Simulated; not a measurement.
# C₉H₇N: geometry at several levels, part 2 of 2

Wanted for C₉H₇N: geometry at several levels.

Gaussian bases. The steps go on from the part before.

### 4 Relaxation, HF/6-31G*

File input.yaml:

```yaml
crystal:
  periodic: [false, false, false]
  atoms:
    - { symbol: C, position_ang: [2.16931231, 1.28249578, -0.30197697] }
    - { symbol: C, position_ang: [2.50595313, 0.02673019, 0.27525703] }
    - { symbol: C, position_ang: [1.51976772, -0.90472349, 0.56175654] }
    - { symbol: C, position_ang: [0.15085405, -0.61995507, 0.28183762] }
    - { symbol: "N", position_ang: [-0.78984889, -1.56549802, 0.57940672] }
    - { symbol: C, position_ang: [-2.05597868, -1.28710929, 0.31378645] }
    - { symbol: C, position_ang: [-2.50294129, -0.06311156, -0.26205243] }
    - { symbol: C, position_ang: [-1.56415083, 0.90685551, -0.57048645] }
    - { symbol: C, position_ang: [-0.18861535, 0.65526379, -0.30410499] }
    - { symbol: C, position_ang: [0.84764685, 1.59125764, -0.5868248] }
    - { symbol: H, position_ang: [2.96533754, 2.01008487, -0.52219406] }
    - { symbol: H, position_ang: [3.56002732, -0.20219718, 0.49528241] }
    - { symbol: H, position_ang: [1.75061806, -1.88292724, 1.00812704] }
    - { symbol: H, position_ang: [-2.79632725, -2.06934329, 0.56618894] }
    - { symbol: H, position_ang: [-3.57487763, 0.09580789, -0.45309384] }
    - { symbol: H, position_ang: [-1.86137018, 1.86907047, -1.01782501] }
    - { symbol: H, position_ang: [0.58050315, 2.56203899, -1.03407419] }
basis:
  gaussian: { orbitals: "6-31G*" }
hamiltonian:
  xc: hf
relax:
  f_tol: 0.004
  max_steps: 150
```

Started as:

```
$ dft run input.yaml --threads 4 --pin off --max-ram 10240MiB --backend cpu --events-out ev --progress --plain --runs-dir out
```

What it wrote, cut to the lines that bear on the results:

```text
Warning: RAYON_NUM_THREADS=4 ignored (pool sized by the plan → 4); use --threads N
[...]
Functional definition: HF
[...]
1881 factors; integrals over basis functions are off by at most 4.0e-4 eV
[...]
mean field -10866.63582844 eV, -399.3415010248 hartree, gradient 2.8e-5 eV, S^2 0.000000; 0 other end points of the search recorded, 0 dependent functions left out
[...]
reference -10866.63582844 eV, -399.3415010248 hartree; 34, 34 occupied and 130, 130 virtual orbitals, 1881 factors
relax step   1: F+E_penalty+E_count = -10866.63582844 eV  Δ(F+E_penalty+E_count) = +0.000e0 eV  max|allowed force component| = 1.206e0 eV/Å  Δτ_max = 0.0000 Å  (40 SCF iters, accepted)
[...]
relax step   5: F+E_penalty+E_count = -10866.86396998 eV  Δ(F+E_penalty+E_count) = -1.078e-5 eV  max|allowed force component| = 4.499e-3 eV/Å  Δτ_max = 0.0007 Å  (29 SCF iters, accepted)
[...]
Atom 7 at    -1.554145     0.894792    -0.564003 Å, force    -0.001752    -0.000146    -0.000203 eV/Å
Atom 8 at    -0.184970     0.641768    -0.297900 Å, force     0.000774    -0.000240     0.000373 eV/Å
Atom 9 at     0.846679     1.574722    -0.579627 Å, force    -0.000752     0.000041    -0.000309 eV/Å
Atom 10 at     2.921345     1.981266    -0.515594 Å, force    -0.000147    -0.000141     0.000191 eV/Å
Atom 11 at     3.503397    -0.202735     0.488734 Å, force     0.000072    -0.000205     0.000027 eV/Å
Atom 12 at     1.735412    -1.844446     0.989904 Å, force     0.000122    -0.000108     0.000193 eV/Å
Atom 13 at    -2.746268    -2.034140     0.555765 Å, force    -0.000236    -0.000368     0.000139 eV/Å
Atom 14 at    -3.522397     0.095124    -0.447309 Å, force     0.000049     0.000219    -0.000074 eV/Å
Atom 15 at    -1.846056     1.833992    -1.000654 Å, force     0.001160     0.000309     0.000033 eV/Å
Atom 16 at     0.586944     2.523202    -1.016548 Å, force    -0.000679    -0.000397     0.000041 eV/Å
Dipole moment:    -0.101563     0.400670    -0.183662 e Å
```

Run time: 56 s. Hardware: 4 threads of Intel Xeon at 2.50GHz (Skylake/Cascade Lake), shared host; peak memory 0.56 GiB.

Step by step:

```csv
step,energy from step 1 (eV),largest force component (eV/Å)
1,0.0000,1.2056
2,-0.2154,0.4478
3,-0.2274,0.1147
4,-0.2281,0.0146
5,-0.2281,0.0045
6,-0.2281,0.0018
```

Step 1 is the start.

Before: Bond lengths (14 of 18 bonds, heavy atoms first): C1–C2 1.422 Å, C2–C3 1.386 Å, C3–C4 1.426 Å, C4–N5 1.367 Å, N5–C6 1.323 Å, C6–C7 1.425 Å, C7–C8 1.385 Å, C4–C9 1.444 Å, C8–C9 1.424 Å, C1–C10 1.387 Å, C9–C10 1.425 Å, C1–H11 1.101 Å, C2–H12 1.101 Å, C3–H13 1.100 Å. Angles (14 of 28 angles, heavy atoms first): C1–C2–C3 120.6°, C2–C1–C10 120.4°, C2–C3–C4 120.5°, C3–C4–N5 118.7°, C3–C4–C9 118.8°, N5–C4–C9 122.5°, C4–N5–C6 118.0°, N5–C6–C7 124.2°, C6–C7–C8 118.6°, C7–C8–C9 119.3°, C4–C9–C8 117.3°, C4–C9–C10 119.3°, C8–C9–C10 123.3°, C1–C10–C9 120.4°.

After: Bond lengths (14 of 18 bonds, heavy atoms first): C1–C2 1.418 Å, C2–C3 1.358 Å, C3–C4 1.419 Å, C4–N5 1.357 Å, N5–C6 1.292 Å, C6–C7 1.418 Å, C7–C8 1.356 Å, C4–C9 1.406 Å, C8–C9 1.418 Å, C1–C10 1.358 Å, C9–C10 1.419 Å, C1–H11 1.075 Å, C2–H12 1.075 Å, C3–H13 1.074 Å. Angles (14 of 28 angles, heavy atoms first): C1–C2–C3 120.6°, C2–C1–C10 120.2°, C2–C3–C4 120.3°, C3–C4–N5 118.5°, C3–C4–C9 119.1°, N5–C4–C9 122.4°, C4–N5–C6 118.3°, N5–C6–C7 124.1°, C6–C7–C8 118.4°, C7–C8–C9 119.3°, C4–C9–C8 117.5°, C4–C9–C10 119.3°, C8–C9–C10 123.2°, C1–C10–C9 120.4°.

### 5 Relaxation, LDA/def2-SVP

input.yaml, as its differences from that of step 4:

```diff
@@ -21,5 +21,5 @@
 basis:
-  gaussian: { orbitals: "6-31G*" }
+  gaussian: { orbitals: def2-SVP }
 hamiltonian:
-  xc: hf
+  xc: lda
 relax:
```

Started as:

```
$ dft run input.yaml --threads 4 --pin off --max-ram 10240MiB --backend cpu --events-out ev --progress --plain --runs-dir out
```

What it wrote, cut to the lines that bear on the results:

```text
Warning: RAYON_NUM_THREADS=4 ignored (pool sized by the plan → 4); use --threads N
[...]
Functional definition: SPW92
[...]
2000 factors; their error is unknown
[...]
mean field -10830.64320328 eV, -398.0187964470 hartree, gradient 2.3e-5 eV, S^2 0.000000; 0 other end points of the search recorded, 0 dependent functions left out
[...]
reference -10830.64323712 eV, -398.0187976903 hartree; 34, 34 occupied and 141, 141 virtual orbitals, 2000 factors
relax step   1: F+E_penalty+E_count = -10830.64320328 eV  Δ(F+E_penalty+E_count) = +0.000e0 eV  max|allowed force component| = 6.054e-1 eV/Å  Δτ_max = 0.0000 Å  (33 SCF iters, accepted)
[...]
relax step   4: F+E_penalty+E_count = -10830.67631990 eV  Δ(F+E_penalty+E_count) = -1.173e-4 eV  max|allowed force component| = 4.839e-3 eV/Å  Δτ_max = 0.0025 Å  (35 SCF iters, accepted)
[...]
Atom 7 at    -1.550570     0.900039    -0.565873 Å, force    -0.000018    -0.000809     0.000393 eV/Å
Atom 8 at    -0.186016     0.650066    -0.301656 Å, force    -0.000157     0.000686    -0.000442 eV/Å
Atom 9 at     0.840859     1.579326    -0.582330 Å, force     0.000369     0.000038     0.000022 eV/Å
Atom 10 at     2.950942     2.005175    -0.522312 Å, force    -0.000240    -0.000246     0.000051 eV/Å
Atom 11 at     3.546369    -0.202315     0.493529 Å, force    -0.000292     0.000255    -0.000126 eV/Å
Atom 12 at     1.732386    -1.879858     1.004790 Å, force    -0.000018    -0.000348     0.000065 eV/Å
Atom 13 at    -2.782889    -2.062338     0.563678 Å, force     0.000200     0.000297    -0.000062 eV/Å
Atom 14 at    -3.558542     0.095315    -0.451428 Å, force     0.000132    -0.000273     0.000074 eV/Å
Atom 15 at    -1.845391     1.866258    -1.014422 Å, force    -0.000028     0.000268    -0.000123 eV/Å
Atom 16 at     0.568952     2.551872    -1.031006 Å, force     0.000129     0.000163     0.000013 eV/Å
Dipole moment:    -0.046973     0.367171    -0.162963 e Å
```

Wall time 23 s (4 threads of Intel Xeon at 2.50GHz (Skylake/Cascade Lake), shared host); peak memory 0.27 GiB.

Step by step:

```
step  E - E(step 1) (eV)  largest force component (eV/Å)
   1              0.0000                          0.6054
   2             -0.0303                          0.2432
   3             -0.0330                          0.0472
   4             -0.0331                          0.0048
   5             -0.0331                          0.0010
```

Step 1 is the start.

Before: Bond lengths (14 of 18 bonds, heavy atoms first): C1–C2 1.422 Å, C2–C3 1.386 Å, C3–C4 1.426 Å, C4–N5 1.367 Å, N5–C6 1.323 Å, C6–C7 1.425 Å, C7–C8 1.385 Å, C4–C9 1.444 Å, C8–C9 1.424 Å, C1–C10 1.387 Å, C9–C10 1.425 Å, C1–H11 1.101 Å, C2–H12 1.101 Å, C3–H13 1.100 Å. Angles (14 of 28 angles, heavy atoms first): C1–C2–C3 120.6°, C2–C1–C10 120.4°, C2–C3–C4 120.5°, C3–C4–N5 118.7°, C3–C4–C9 118.8°, N5–C4–C9 122.5°, C4–N5–C6 118.0°, N5–C6–C7 124.2°, C6–C7–C8 118.6°, C7–C8–C9 119.3°, C4–C9–C8 117.3°, C4–C9–C10 119.3°, C8–C9–C10 123.3°, C1–C10–C9 120.4°.

After: Bond lengths (14 of 18 bonds, heavy atoms first): C1–C2 1.412 Å, C2–C3 1.377 Å, C3–C4 1.415 Å, C4–N5 1.353 Å, N5–C6 1.312 Å, C6–C7 1.414 Å, C7–C8 1.376 Å, C4–C9 1.433 Å, C8–C9 1.412 Å, C1–C10 1.378 Å, C9–C10 1.413 Å, C1–H11 1.103 Å, C2–H12 1.104 Å, C3–H13 1.103 Å. Angles (14 of 28 angles, heavy atoms first): C1–C2–C3 120.5°, C2–C1–C10 120.3°, C2–C3–C4 120.6°, C3–C4–N5 118.9°, C3–C4–C9 118.8°, N5–C4–C9 122.4°, C4–N5–C6 118.4°, N5–C6–C7 124.0°, C6–C7–C8 118.6°, C7–C8–C9 119.3°, C4–C9–C8 117.4°, C4–C9–C10 119.4°, C8–C9–C10 123.3°, C1–C10–C9 120.4°.

### 6 Relaxation, PBE-D4/def2-SVP

input.yaml, as its differences from that of step 5:

```diff
@@ -23,3 +23,4 @@
 hamiltonian:
-  xc: lda
+  xc: pbe
+  dispersion: d4
 relax:
```

Started as:

```
$ dft run input.yaml --threads 4 --pin off --max-ram 10240MiB --backend cpu --events-out ev --progress --plain --runs-dir out
```

What it wrote, cut to the lines that bear on the results:

```text
Warning: RAYON_NUM_THREADS=4 ignored (pool sized by the plan → 4); use --threads N
[...]
Functional definition: PBE
[...]
2000 factors; their error is unknown
[...]
mean field -10915.51589212 eV, -401.1378102330 hartree, gradient 2.2e-5 eV, S^2 0.000000; 0 other end points of the search recorded, 0 dependent functions left out
[...]
reference -10915.51592840 eV, -401.1378115664 hartree; 34, 34 occupied and 141, 141 virtual orbitals, 2000 factors
relax step   1: F+E_penalty+E_count = -10916.07314394 eV  Δ(F+E_penalty+E_count) = +0.000e0 eV  max|allowed force component| = 2.147e-2 eV/Å  Δτ_max = 0.0000 Å  (34 SCF iters, accepted)
[...]
relax step   3: F+E_penalty+E_count = -10916.07317244 eV  Δ(F+E_penalty+E_count) = -1.547e-5 eV  max|allowed force component| = 7.884e-3 eV/Å  Δτ_max = 0.0010 Å  (35 SCF iters, accepted)
[...]
Atom 7 at    -1.564329     0.907224    -0.570541 Å, force    -0.000425    -0.000446     0.000159 eV/Å
Atom 8 at    -0.188814     0.655545    -0.304314 Å, force     0.000338     0.000306    -0.000107 eV/Å
Atom 9 at     0.847754     1.591138    -0.586587 Å, force     0.000093     0.000270    -0.000131 eV/Å
Atom 10 at     2.965019     2.010248    -0.522886 Å, force    -0.000618    -0.000840     0.000273 eV/Å
Atom 11 at     3.559920    -0.203126     0.495398 Å, force    -0.000377     0.000458    -0.000205 eV/Å
Atom 12 at     1.749659    -1.882667     1.007978 Å, force    -0.000310     0.000668    -0.000376 eV/Å
Atom 13 at    -2.796235    -2.069065     0.565042 Å, force    -0.000292    -0.000191     0.000093 eV/Å
Atom 14 at    -3.574537     0.094727    -0.453059 Å, force     0.000308     0.000038     0.000010 eV/Å
Atom 15 at    -1.862312     1.869243    -1.017679 Å, force     0.000165    -0.000783     0.000370 eV/Å
Atom 16 at     0.581303     2.562046    -1.033910 Å, force     0.000110    -0.000739     0.000353 eV/Å
Dipole moment:    -0.047908     0.362408    -0.161038 e Å
```

It took 27 s on 4 threads of Intel Xeon at 2.50GHz (Skylake/Cascade Lake), shared host; peak memory 0.28 GiB.

The steps of the relaxation:

```
step  E - E(step 1) (eV)  largest force component (eV/Å)
   1              0.0000                          0.0215
   2              0.0000                          0.0176
   3              0.0000                          0.0079
   4              0.0000                          0.0011
```

Step 1 is the start.

Before: Bond lengths (14 of 18 bonds, heavy atoms first): C1–C2 1.422 Å, C2–C3 1.386 Å, C3–C4 1.426 Å, C4–N5 1.367 Å, N5–C6 1.323 Å, C6–C7 1.425 Å, C7–C8 1.385 Å, C4–C9 1.444 Å, C8–C9 1.424 Å, C1–C10 1.387 Å, C9–C10 1.425 Å, C1–H11 1.101 Å, C2–H12 1.101 Å, C3–H13 1.100 Å. Angles (14 of 28 angles, heavy atoms first): C1–C2–C3 120.6°, C2–C1–C10 120.4°, C2–C3–C4 120.5°, C3–C4–N5 118.7°, C3–C4–C9 118.8°, N5–C4–C9 122.5°, C4–N5–C6 118.0°, N5–C6–C7 124.2°, C6–C7–C8 118.6°, C7–C8–C9 119.3°, C4–C9–C8 117.3°, C4–C9–C10 119.3°, C8–C9–C10 123.3°, C1–C10–C9 120.4°.

After: Bond lengths (14 of 18 bonds, heavy atoms first): C1–C2 1.422 Å, C2–C3 1.386 Å, C3–C4 1.426 Å, C4–N5 1.367 Å, N5–C6 1.323 Å, C6–C7 1.424 Å, C7–C8 1.385 Å, C4–C9 1.444 Å, C8–C9 1.423 Å, C1–C10 1.387 Å, C9–C10 1.425 Å, C1–H11 1.101 Å, C2–H12 1.101 Å, C3–H13 1.100 Å. Angles (14 of 28 angles, heavy atoms first): C1–C2–C3 120.5°, C2–C1–C10 120.4°, C2–C3–C4 120.6°, C3–C4–N5 118.6°, C3–C4–C9 118.8°, N5–C4–C9 122.6°, C4–N5–C6 117.9°, N5–C6–C7 124.2°, C6–C7–C8 118.7°, C7–C8–C9 119.3°, C4–C9–C8 117.3°, C4–C9–C10 119.3°, C8–C9–C10 123.4°, C1–C10–C9 120.4°.

### 7 Geometries side by side

```tsv
level	C1–C2 (Å)	C1–C10 (Å)	C2–C3 (Å)	rotational constants (MHz)	dipole (D)	CPU time
HF/STO-3G	1.4249	1.3543	1.3543	3148.9, 1268.1, 904.04	1.89	67 s
HF/6-31G*	1.4175	1.3581	1.3584	3200.3, 1286, 917.36	2.17	3.3 min
LDA/def2-SVP	1.4119	1.3779	1.3773	3157.4, 1273.6, 907.54	1.94	76 s
PBE-D4/def2-SVP	1.4223	1.3869	1.3865	3109.9, 1255.9, 894.61	1.92	95 s
```

Constants are for the commonest isotopes at the equilibrium geometry; times are CPU times of the relaxations.

### 8 Outcome

The summary covers parts 1 to 2.

| quantity | value |
| --- | --- |
| C1–C2 at PBE-D4/def2-SVP | 1.422 Å |
| C1–C10 at PBE-D4/def2-SVP | 1.387 Å |
| C2–C3 at PBE-D4/def2-SVP | 1.386 Å |

**Reading.** The C1–C2 distance spreads over 0.013 Å, from LDA/def2-SVP (shortest) to HF/STO-3G.
